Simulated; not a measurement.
# CH3BFS: the cost of one run

The runs use an electronic-structure code; RKS PBE0-D4/def2-SVPD.

## Step 1: Where the work starts

SMILES `CB=S`, 6 atoms, charge 0, spin multiplicity 1.

Atoms are counted from 1 here; the program's logs count them from 0.

Bond lengths: C1–B2 1.533 Å, C1–H4 1.108 Å, C1–H5 1.108 Å, C1–H6 1.108 Å, B2–S3 1.628 Å. Angles: B2–C1–H4 110.9°, B2–C1–H5 110.9°, B2–C1–H6 110.9°, H4–C1–H5 108.0°, H4–C1–H6 108.0°, H5–C1–H6 108.0°, C1–B2–S3 180.0°.

Geometry (Å):

```xyz
6
charge 0, multiplicity 1
C    -0.32190    0.41640   -0.25515
B     0.52179   -0.67473    0.41358
S     1.41783   -1.83391    1.12385
H    -1.06657    0.82977    0.45380
H     0.31763    1.25058   -0.60608
H    -0.86878    0.01188   -1.12998
```

This geometry comes from a loose relaxation at PBE in a small basis, which is not shown.

## Step 4: Setting up the map

The probe is moved over the molecule's main plane (x and y are the axes of that plane, centred on the molecule).

The axes are (1) x of the probe's F atom: 15 values from −4.69 Å; (2) y of the probe's F atom: 13 values from −4.02 Å.

Nothing else is relaxed (molecule and probe rigid). Energies count from molecule and probe far apart, each relaxed in its own basis (no counterpoise correction). Points are written as (first, second).

The probe F- moves over a plane: the molecule's main plane. The molecule is turned into the frame of its main axes, as the inputs below show.

(The set-up runs are not shown.)

## Step 5: Grid point (−4.02 Å, −3.35 Å)

File input.yaml:

```yaml
crystal:
  periodic: [false, false, false]
  atoms:
    - { symbol: C, position_ang: [-1.558229, -3.0e-06, 0.0] }
    - { symbol: B, position_ang: [-0.029376, 6.0e-06, 0.0] }
    - { symbol: S, position_ang: [1.587605, -3.0e-06, 0.0] }
    - { symbol: H, position_ang: [-1.947887, 0.489674, 0.905153] }
    - { symbol: H, position_ang: [-1.947883, 0.539037, -0.876654] }
    - { symbol: H, position_ang: [-1.947868, -1.028734, -0.028502] }
    - { symbol: F, position_ang: [-4.02, -3.35, 0.0] }
total_charge: -1
basis:
  gaussian: { orbitals: def2-SVPD }
hamiltonian:
  xc: pbe0
  dispersion: d4
output:
  forces: true
```

Started as:

```console
$ dft run input.yaml --threads 1 --pin off --max-ram 2560MiB --backend cpu --events-out ev --progress --plain --runs-dir out
```

**Question.** How long does this run take on 1 thread of Arm Neoverse V2, shared host, and how much memory does it need?

About 3 s, with a peak of 0.19 GiB.
